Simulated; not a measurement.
# EuMo (Pm-3m): further runs

Aim: see how the results for EuMo move with the level of theory and the settings. Levels: PBE, r2SCAN. Tasks: relaxation of the atoms, single point.

Program: an electronic-structure code. These are calculated values, not measurements. Logs are shortened: lines on timing, memory, paths and dates and some standing lists are left out, and cuts for length are marked.

### Step 1. Starting point

It takes space group Pm-3m (No. 221, cubic). Conventional cell: a = 3.531 Å, b = 3.531 Å, c = 3.531 Å, α = 90.00°, β = 90.00°, γ = 90.00°. Around Eu (site symmetry m-3m) lie 8 Mo at 3.06 Å. Mo (site symmetry m-3m) has 8 Eu at 3.06 Å as nearest neighbours.

The cell was built by a generator and needn't be a form met in nature.

### Step 2. Relaxation of the atoms, PBE, collinear spin, ferromagnetic start

input.yaml

```yaml
crystal:
  lattice:
    - [3.53145, 0.0, 0.0]
    - [0.0, 3.53145, 0.0]
    - [0.0, 0.0, 3.53145]
  atoms:
    - { symbol: Eu, position: [0.5, 0.5, 0.5], spin: 7.0 }
    - { symbol: Mo, position: [0.0, 0.0, 0.0], spin: 1.0 }
hamiltonian:
  xc: pbe
  pseudopotentials: { kind: paw }
magnetization:
  spin_polarized: true
kpoints:
  mp_grid: { grid: [6, 6, 6] }
scf:
  occupations: { method: fermi_dirac, width: 0.05 }
output:
  forces: true
  stress: true
  eigenvalues: true
relax:
  f_tol: 0.01
  max_steps: 40
```

Potentials or basis: built-in PAW.

Started as:

```
dft run input.yaml --threads 2 --pin off --max-ram 5632MiB --backend cpu --events-out ev --progress --plain --runs-dir out
```

What it wrote:

```text
Warning: output.stress: scf.convergence.dr2_threshold = 1e-7 eV (the SCF's general default) is looser than the 2e-10 eV advised for a printed stress (1e-10 eV for each atom of the cell: 2). What an SCF threshold leaves in a stress goes as its square root, and in the free energy as the threshold itself, and one threshold admits the most on a small cell: of the crystals measured, under no hybrid functional and no lock of the moments, on runs that ended without the residual-converged pass, on stresses that held no estimate of that error, the worst erred by over 100 MPa in a component at 1e-7 eV an atom and by under 5 at 1e-10. Every solve of this run answers to scf.convergence.dr2_threshold, and the tensor of one is reported: a single SCF on the reported geometry and on this run's grids (its basis.xc_grid and basis.ecutrho_ratio typed), with scf.convergence.dr2_threshold at 2e-10 eV or tighter, prints it and tightens no other solve. Else set scf.convergence.dr2_threshold to 2e-10 eV or tighter. The threshold is an SCF's pass mark: one that does not reach it within its budget of iterations ends unconverged, or closes short of it on a stop that the run arms, and scf.convergence.dr2_threshold's page says what that costs each kind of run
Warning: RAYON_NUM_THREADS=2 ignored (pool sized by the plan → 2); use --threads N
Engine: dft, aarch64-unknown-linux-gnu
Pseudopotentials: kind: paw
Pseudopotential: Eu, paw, valence charge 17, recommended cutoff 420 eV (normal), Eu.paw
Pseudopotential: Mo, paw, valence charge 14, recommended cutoff 420 eV (normal), Mo.paw
Functional definition: PBE
  parameter kappa = 0.804
  parameter beta = 0.06672455060314922
  exchange = pbe_x(kappa = kappa, mu = beta*pi^2/3)
  correlation = pbe_c(beta = beta)
Crystal: 2 atoms, lattice volume = 44.041 Å³
Basis set: ecut = 420 eV, 847 PW (Γ), exchange–correlation on 48×48×48 points (8 copies of the dense FFT grid, shifted against one another)
Bands: 24, of which v1, the nominal top of the filled ones, is band 16 counted from 1 (15 counted from 0)
Symmetry: 48 space group operations
Space group: Pm-3m (ITA 221), of the structure as read, at distance tolerance 3.5e-5 Å
Magnetic group: BNS 221.92 (UNI 1594), of the structure as read, at distance tolerance 3.5e-5 Å
k-points: 20 of 216
Non-local potential: Eu, projectors of the file, l = 0: 3, l = 1: 2, l = 2: 2, l = 3: 3
Non-local potential: Mo, projectors of the file, l = 0: 3, l = 1: 2, l = 2: 2, l = 3: 1
PAW form: soft (Blöchl's): semilocal exchange-correlation on the pseudo side does not see the compensation charge
PAW one-centre angular grid: Eu, 590 points (default); XC on 64 Gauss nodes
PAW one-centre angular grid: Mo, 590 points (default); XC on 64 Gauss nodes
Initial density: superposition of atomic densities (chi_scale 0.1, normalization cell)
Starting moments: Σ|m| = 8 μB on 2 of 2 sites
Initial wavefunctions: pseudopotential atomic-orbital guess
Functional: x = pbe(κ = 0.804, μ = 0.2195149727645171), c = pbe(β = 0.06672455060314922)
SCF iter   1: F=—  HF=-13720.751775 eV  |F-HF|=—  |Δ(HF+E_count)|=         —  Δρ=4.43e-2 (↑4.43e-2 ↓3.52e-2)  dr2=4.01e0  dr2_m=1.37e-1  M=7.751 μB ∫|m|=7.751 μB  β_m=0.30  ethr=3.10e-3  ⟨swp⟩=5.5  Hψ=3764  notcnv=0
Mixer restart at iter 1: flushing history
preconditioner: auto → Kerker (q_TF=auto, 2.573 Å⁻¹)  [metal: Δε(μ)=0.022 eV  Ē_g=9.367 eV  σ=0.050 eV  W_gap=0.11  n_scr=18 (ndim 8)  ℏωp=25.6 eV  f_vac=0.000  D(μ)=5.42/eV (n_scr^D=80)]
spin=Collinear: Kerker preconditioning applied to the charge; magnetization (m = ρ↑ − ρ↓) channel mixes plain (no charge-response kernel on spin).
SCF iter   2: F=—  HF=-13720.507491 eV  |F-HF|=—  |Δ(HF+E_count)|=   2.44e-1  Δρ=2.84e-2 (↑2.84e-2 ↓2.33e-2)  dr2=1.59e0  dr2_m=6.76e-2  M=7.683 μB ∫|m|=7.683 μB  β_m=0.54  ethr=3.10e-3  ⟨swp⟩=2.4  Hψ=1692  notcnv=0  defer=30
SCF iter   3: F=—  HF=-13720.238356 eV  |F-HF|=—  |Δ(HF+E_count)|=   2.69e-1  Δρ=8.44e-3 (↑8.44e-3 ↓5.07e-3)  dr2=1.95e-2  dr2_m=9.42e-3  M=7.536 μB ∫|m|=7.536 μB  β_m=0.65  ethr=3.10e-3  ⟨swp⟩=2.5  Hψ=1945  notcnv=0  defer=29
SCF iter   4: F=—  HF=-13720.333750 eV  |F-HF|=—  |Δ(HF+E_count)|=         —  Δρ=9.47e-3 (↑7.12e-3 ↓9.47e-3)  dr2=8.00e-3  dr2_m=2.59e-2  M=7.192 μB ∫|m|=7.194 μB  β_m=0.65  ethr=6.30e-5  ⟨swp⟩=2.6  Hψ=2179  notcnv=0  defer=24
Mixer restart at iter 4: flushing history
SCF iter   5: F=—  HF=-13720.364999 eV  |F-HF|=—  |Δ(HF+E_count)|=   3.12e-2  Δρ=8.26e-3 (↑7.04e-3 ↓8.26e-3)  dr2=3.84e-3  dr2_m=2.25e-2  M=6.997 μB ∫|m|=7.008 μB  β_m=0.83  ethr=2.58e-5  ⟨swp⟩=2.0  Hψ=1718  notcnv=0  defer=24
SCF iter   6: F=—  HF=-13720.386444 eV  |F-HF|=—  |Δ(HF+E_count)|=         —  Δρ=8.68e-3 (↑7.69e-3 ↓8.68e-3)  dr2=1.22e-3  dr2_m=2.69e-2  M=6.696 μB ∫|m|=6.774 μB  β_m=0.83  ethr=1.24e-5  ⟨swp⟩=2.1  Hψ=1818  notcnv=0  defer=24
Mixer restart at iter 6: flushing history
SCF iter   7: F=—  HF=-13720.404409 eV  |F-HF|=—  |Δ(HF+E_count)|=         —  Δρ=9.72e-3 (↑9.58e-3 ↓9.72e-3)  dr2=9.57e-4  dr2_m=3.73e-2  M=6.344 μB ∫|m|=6.882 μB  β_m=0.83  ethr=3.94e-6  ⟨swp⟩=2.1  Hψ=1941  notcnv=0  defer=24
[... 19 lines left out ...]
SCF iter  24: F=—  HF=-13720.437307 eV  |F-HF|=—  |Δ(HF+E_count)|=   2.48e-4  Δρ=4.14e-4 (↑4.14e-4 ↓2.28e-4)  dr2=4.36e-5  dr2_m=3.48e-5  M=5.483 μB ∫|m|=7.552 μB  β_m=0.95  ethr=3.87e-8  ⟨swp⟩=3.3  Hψ=2212  notcnv=0  defer=26
SCF iter  25: F=—  HF=-13720.437337 eV  |F-HF|=—  |Δ(HF+E_count)|=   3.00e-5  Δρ=5.06e-4 (↑5.06e-4 ↓5.00e-4)  dr2=1.42e-6  dr2_m=1.02e-4  M=5.491 μB ∫|m|=7.546 μB  β_m=0.97  ethr=3.87e-8  ⟨swp⟩=2.2  Hψ=1632  notcnv=0  defer=26
SCF iter  26: F=—  HF=-13720.437348 eV  |F-HF|=—  |Δ(HF+E_count)|=   1.10e-5  Δρ=1.65e-4 (↑1.65e-4 ↓1.28e-4)  dr2=1.57e-6  dr2_m=8.54e-6  M=5.459 μB ∫|m|=7.573 μB  β_m=0.91  ethr=4.59e-9  ⟨swp⟩=3.3  Hψ=2196  notcnv=0  defer=27
SCF iter  27: F=—  HF=-13720.437349 eV  |F-HF|=—  |Δ(HF+E_count)|=         —  Δρ=8.99e-5 (↑8.99e-5 ↓8.00e-5)  dr2=2.20e-7  dr2_m=2.87e-6  M=5.462 μB ∫|m|=7.570 μB  ethr=4.59e-9  ⟨swp⟩=2.1  Hψ=1421  notcnv=0  defer=27
Mixer restart at iter 27: flushing history
SCF iter  28: F=—  HF=-13720.437349 eV  |F-HF|=—  |Δ(HF+E_count)|=         —  Δρ=1.91e-5 (↑1.91e-5 ↓1.38e-5)  dr2=4.01e-7  dr2_m=4.67e-8  M=5.467 μB ∫|m|=7.566 μB  β_m=0.91  ethr=8.14e-9  ⟨swp⟩=4.8  Hψ=3184  notcnv=0  defer=24
SCF iter  29: F=—  HF=-13720.437349 eV  |F-HF|=—  |Δ(HF+E_count)|=   2.20e-8  Δρ=1.37e-5 (↑1.37e-5 ↓1.09e-5)  dr2=9.29e-8  dr2_m=3.51e-8  M=5.467 μB ∫|m|=7.567 μB  β_m=0.82  ethr=1.29e-9  ⟨swp⟩=2.1  Hψ=1642  notcnv=0  defer=25
SCF iter  30: F=—  HF=-13720.437349 eV  |F-HF|=—  |Δ(HF+E_count)|=   3.29e-9  Δρ=9.32e-6 (↑9.32e-6 ↓6.36e-6)  dr2=3.88e-8  dr2_m=1.64e-8  M=5.466 μB ∫|m|=7.567 μB  β_m=0.79  ethr=3.00e-10  ⟨swp⟩=2.0  Hψ=1495  notcnv=0  defer=24
SCF iter  31: F=—  HF=-13720.437349 eV  |F-HF|=—  |Δ(HF+E_count)|=   5.53e-9  Δρ=3.94e-6 (↑3.94e-6 ↓3.11e-6)  dr2=5.80e-9  dr2_m=3.77e-9  M=5.466 μB ∫|m|=7.567 μB  β_m=0.89  ethr=1.25e-10  ⟨swp⟩=2.2  Hψ=1376  notcnv=0  defer=24
SCF iter  32: F=-13720.437349 eV  HF=-13720.437349 eV  |F-HF|=2.33e-8  |Δ(HF+E_count)|=   1.65e-9  Δρ=6.31e-6 (↑6.31e-6 ↓5.85e-7)  dr2=2.26e-8  dr2_m=3.93e-9  M=5.466 μB ∫|m|=7.567 μB  ethr=1.87e-11  ⟨swp⟩=5.7  Hψ=3581  notcnv=0
SCF 1 converged in 32 iterations: F = -13720.437349 eV  dr2 = 2.26e-8
relax step   1: F+E_penalty+E_count = -13720.43734903 eV  Δ(F+E_penalty+E_count) = +0.000e0 eV  max|allowed force component| = 2.892e-30 eV/Å  Δτ_max = 0.0000 Å  (32 SCF iters, accepted)
SCF converged after 32 iterations
Magnetization: 5.4663 μB (18.2331 up, 12.7669 down)
Absolute magnetization: 7.5670 μB (∫|ρ↑−ρ↓|, with the PAW one-centre terms)
Spin contamination: 1.0241 ħ² per cell (⟨S²⟩ above its minimum at these occupations)
Per-site moments (μB) at R_I (Å): [(6.416207652245602, 1.2615592325302543), (-0.9734803033624171, 1.2615592325302543)]
Free energy (F): -13720.437349 eV
Harris-Foulkes:  -13720.437349 eV  (|F-HF|=2.33e-8)
Internal energy: -13720.401410 eV  (E = F + TS)
E sigma→0 (E₀):  -13720.419379 eV
Entropy (-TS):   -0.035939 eV (-17.970 meV/atom)
Fermi energy:    15.933235 eV
--- Per-component energies (eV) ---
  E_band       = -36.454982
  E_kinetic    = 806.389363
  E_local      = -2539.610932  (includes V_loc(G=0)·N_el)
  E_nonlocal   = 594.497813
  E_hartree    = 944.914597
  E_xc         = -366.038674
  E_vxc        = -438.705083  (∫ρ·V_xc dr)
  E_paw        = -9576.777503  (= ΣΔE_a)
  E_vpaw       = -348.850778  (= ΣTr[D̂ρ^β])
  E_aug_tail   = 0.000041  (compensation charges beyond the density's cutoff)
  E_ewald      = -3583.776116
  E_smearing   = -0.035939  (= −TS)
  E_closure    = 0.000000  (closes the sum)
  Σ components = -13720.437349   (vs F -13720.437349, Δ=0.00e0)
--- Forces (eV/Å), atoms counted from 1 ---
  atom   1  Eu     0.00000000     0.00000000    -0.00000000
  atom   2  Mo    -0.00000000     0.00000000     0.00000000
  max |Σ_I F_I| component: 5.78e-30 eV/Å
--- Stress (GPa, compression-positive) ---
       -0.372118       0.000000       0.000000
        0.000000      -0.372118       0.000000
        0.000000       0.000000      -0.372118
  P = ⅓ Tr σ = -0.3721 GPa (-3.721 kbar)
--- Band table (eV; the first three rows and the last of 40) ---
  k-point 0 ↑: bands = ["-43.9541", "-24.8574", "-17.9987", "-17.9987", "-17.9987", "-3.2859", "-3.2859", "-3.2859", "11.1371", "13.3071", "13.3071", "15.4087", "15.4087", "15.4087", "15.4348", "15.4348", "15.4348", "15.4512", "16.6874", "16.6874", "16.6874", "19.9201", "19.9201", "23.4529"]
  k-point 1 ↑: bands = ["-43.9529", "-24.8499", "-18.0137", "-17.9962", "-17.9962", "-3.4648", "-3.2806", "-3.2806", "11.6874", "13.5062", "13.7364", "15.3486", "15.3486", "15.3639", "15.3986", "15.4476", "15.4476", "15.4539", "16.7347", "16.7347", "16.9317", "19.2702", "20.1317", "21.5750"]
  k-point 2 ↑: bands = ["-43.9506", "-24.8350", "-18.0434", "-17.9912", "-17.9912", "-3.8021", "-3.2701", "-3.2701", "13.0535", "13.9752", "14.5774", "15.2222", "15.2222", "15.2382", "15.3153", "15.5074", "15.5074", "15.6762", "16.8871", "16.8871", "17.4291", "17.8865", "19.7696", "19.7696"]
  k-point 19 ↓: bands = ["-44.5707", "-21.8544", "-18.7594", "-18.7594", "-18.7594", "-1.7677", "-1.7677", "-1.7677", "15.4031", "15.4031", "15.4031", "16.0376", "16.0376", "16.0376", "17.6424", "17.6424", "19.1365", "19.9368", "19.9368", "19.9368", "20.0657", "20.0657", "20.0657", "23.1673"]
--- Relaxed structure (1 steps of the walk, 1 accepted, 0 SCFs on fresh bases) ---
  F+E_penalty+E_count = -13720.43734903 eV   max|allowed force component| = 2.892e-30 eV/Å
  atoms:
    - { symbol: Eu, position: [0.5, 0.5, 0.5] }
    - { symbol: Mo, position: [0.0, 0.0, 0.0] }
```

Run time: 4.3 s. Hardware: 2 threads of Arm Neoverse V2, shared host; peak memory 0.34 GiB.

Results:

```
Free energy             : -13720.4373 eV
Pressure after relaxing : -0.4 GPa
Band gap on the k mesh  : none (metal or under the smearing width)
Net moment              : 5.47 μB per cell
Absolute moment         : 7.57 μB per cell
Site moments            : Eu +6.42; Mo -0.97 μB
```

Final structure:
```xyz
2
Lattice="3.5314 0.0000 0.0000 0.0000 3.5314 0.0000 0.0000 0.0000 3.5314" Properties=species:S:1:pos:R:3 pbc="T T T"
Eu    1.7657    1.7657    1.7657
Mo    0.0000    0.0000    0.0000
```

Caveat: the relaxation stopped at its first step, so nothing moved; spin-orbit coupling is left out, which moves the levels of the heavy elements; without U or exact exchange the f levels are misplaced, which can close gaps and shift moments and volumes; the starting moments weren't kept; the thresholds are loose for stress.

### Step 3. Single point, r2SCAN, collinear spin, ferromagnetic start

input.yaml

```yaml
crystal:
  lattice:
    - [3.53145, 0.0, 0.0]
    - [0.0, 3.53145, 0.0]
    - [0.0, 0.0, 3.53145]
  atoms:
    - { symbol: Eu, position: [0.5, 0.5, 0.5], spin: 8.5 }
    - { symbol: Mo, position: [0.0, 0.0, 0.0], spin: 2.5 }
hamiltonian:
  xc: r2scan
  pseudopotentials: { kind: paw }
magnetization:
  spin_polarized: true
kpoints:
  mp_grid: { grid: [6, 6, 6] }
scf:
  occupations: { method: fermi_dirac, width: 0.05 }
output:
  forces: true
  stress: true
  eigenvalues: true
```

Potentials or basis: built-in PAW.

Started as:

```
dft run input.yaml --threads 2 --pin off --max-ram 5632MiB --backend cpu --events-out ev --progress --plain --runs-dir out
```

Wall time 11 s (2 threads of Arm Neoverse V2, shared host); peak memory 0.46 GiB.

Results (log left out):

```yaml
Free_energy: -13745.6742 eV
Pressure: 6.0 GPa
Band_gap_on_the_k_mesh: none (metal or under the smearing width)
Net_moment: 4.10 μB per cell
Absolute_moment: 9.10 μB per cell
Site_moments: Eu +6.49; Mo -2.24 μB
```

Levels at points of the mesh, in eV from the Fermi level:
Spin up:
| k point | band 15 | band 16 | band 17 | band 18 | band 19 | band 20 | band 21 | band 22 |
| --- | --- | --- | --- | --- | --- | --- | --- | --- |
| (0.00, 0.00, 0.00) | -0.64 | -0.51 | -0.51 | -0.51 | 1.73 | 1.73 | 1.73 | 4.26 |
| (0.00, 0.00, -0.50) | -0.76 | -0.41 | -0.41 | 0.38 | 0.74 | 1.99 | 1.99 | 2.84 |
| (0.00, -0.50, -0.50) | -0.52 | -0.52 | -0.35 | -0.09 | -0.09 | 2.97 | 3.10 | 3.10 |
| (-0.50, -0.50, -0.50) | -0.37 | -0.31 | -0.31 | -0.31 | 0.64 | 0.64 | 0.64 | 3.06 |
Spin down:
```csv
k point,band 10,band 11,band 12,band 13,band 14,band 15,band 16,band 17,band 18,band 19
"(0.00, 0.00, 0.00)",-3.12,-3.12,-0.71,-0.71,-0.71,4.74,4.74,5.26,5.26,5.26
"(0.00, 0.00, -0.50)",-1.82,-1.15,-0.90,-0.90,-0.41,1.96,2.14,3.75,3.75,5.56
"(0.00, -0.50, -0.50)",-3.09,-1.96,-1.96,1.32,2.01,3.02,3.02,5.30,5.33,5.33
"(-0.50, -0.50, -0.50)",-1.34,-1.34,-0.07,-0.07,-0.07,1.40,1.40,3.92,5.52,5.52
```

Caveat: the magnetic or orbital state may not be the lowest; spin-orbit coupling is left out, which moves the levels of the heavy elements; without U or exact exchange the f levels are misplaced, which can close gaps and shift moments and volumes; the PAW data sets come from PBE, with cores solved anew for the run's functional, which leaves a small shift of forces and pressure; the starting moments weren't kept. The state reached can hang on the start; a lower one may exist.

### Step 4. Single point, r2SCAN, collinear spin, antiferromagnetic start

Edit input.yaml of step 3 so:

```diff
@@ -7,3 +7,3 @@
     - { symbol: Eu, position: [0.5, 0.5, 0.5], spin: 8.5 }
-    - { symbol: Mo, position: [0.0, 0.0, 0.0], spin: 2.5 }
+    - { symbol: Mo, position: [0.0, 0.0, 0.0], spin: -2.5 }
 hamiltonian:
```

Started as:

```
dft run input.yaml --threads 2 --pin off --max-ram 5632MiB --backend cpu --events-out ev --progress --plain --runs-dir out
```

Wall time 7.6 s (2 threads of Arm Neoverse V2, shared host); peak memory 0.47 GiB.

It converged, with:

| Quantity | Value |
| --- | --- |
| Free energy | -13745.6742 eV |
| Pressure | 6.0 GPa |
| Band gap on the k mesh | none (metal or under the smearing width) |
| Net moment | 4.10 μB per cell |
| Absolute moment | 9.10 μB per cell |
| Site moments | Eu +6.49; Mo -2.24 μB |

Levels at points of the mesh, in eV from the Fermi level:
Spin up:
| k point | band 16 | band 17 | band 18 | band 19 | band 20 | band 21 |
| --- | --- | --- | --- | --- | --- | --- |
| (0.00, 0.00, 0.00) | -0.51 | -0.51 | -0.51 | 1.73 | 1.73 | 1.73 |
| (0.00, 0.00, -0.50) | -0.41 | -0.41 | 0.38 | 0.74 | 1.99 | 1.99 |
| (0.00, -0.50, -0.50) | -0.52 | -0.35 | -0.09 | -0.09 | 2.97 | 3.10 |
| (-0.50, -0.50, -0.50) | -0.31 | -0.31 | -0.31 | 0.64 | 0.64 | 0.64 |
Spin down:
| k point | band 12 | band 13 | band 14 | band 15 | band 16 | band 17 |
| --- | --- | --- | --- | --- | --- | --- |
| (0.00, 0.00, 0.00) | -0.71 | -0.71 | -0.71 | 4.74 | 4.74 | 5.26 |
| (0.00, 0.00, -0.50) | -0.90 | -0.90 | -0.41 | 1.96 | 2.14 | 3.75 |
| (0.00, -0.50, -0.50) | -1.96 | 1.32 | 2.01 | 3.02 | 3.02 | 5.30 |
| (-0.50, -0.50, -0.50) | -0.07 | -0.07 | -0.07 | 1.40 | 1.40 | 3.92 |

Caveat: the magnetic or orbital state may not be the lowest; spin-orbit coupling is left out, which moves the levels of the heavy elements; without U or exact exchange the f levels are misplaced, which can close gaps and shift moments and volumes; the PAW data sets come from PBE, with cores solved anew for the run's functional, which leaves a small shift of forces and pressure. The state reached can hang on the start; a lower one may exist.

### Step 5. The runs side by side

| task | level | spin | cell | cutoff (eV) | gap on the mesh (eV) | pressure (GPa) | moment (μB) |
| --- | --- | --- | --- | --- | --- | --- | --- |
| relaxation of the atoms | PBE | collinear, ferromagnetic start | atoms relaxed | 420 | none | -0.4 | 5.47 |
| single point | r2SCAN | collinear, ferromagnetic start | as given | 500 | none | 6.0 | 4.10 |
| single point | r2SCAN | collinear, antiferromagnetic start | as given | 500 | none | 6.0 | 4.10 |

Alike in all rows: potentials or basis built-in PAW; k mesh 6 × 6 × 6; smearing fermi-dirac 0.05 eV.

Caveats: spin-orbit coupling is left out, which moves the levels of the heavy elements; without U or exact exchange the f levels are misplaced, which can close gaps and shift moments and volumes; the starting moments weren't kept (some runs); the magnetic or orbital state may not be the lowest (some runs); the PAW data sets come from PBE, with cores solved anew for the run's functional, which leaves a small shift of forces and pressure (some runs); the relaxation stopped at its first step, so nothing moved (some runs); the thresholds are loose for stress (some runs).

Absolute energies hang on the potentials; compare differences alone.
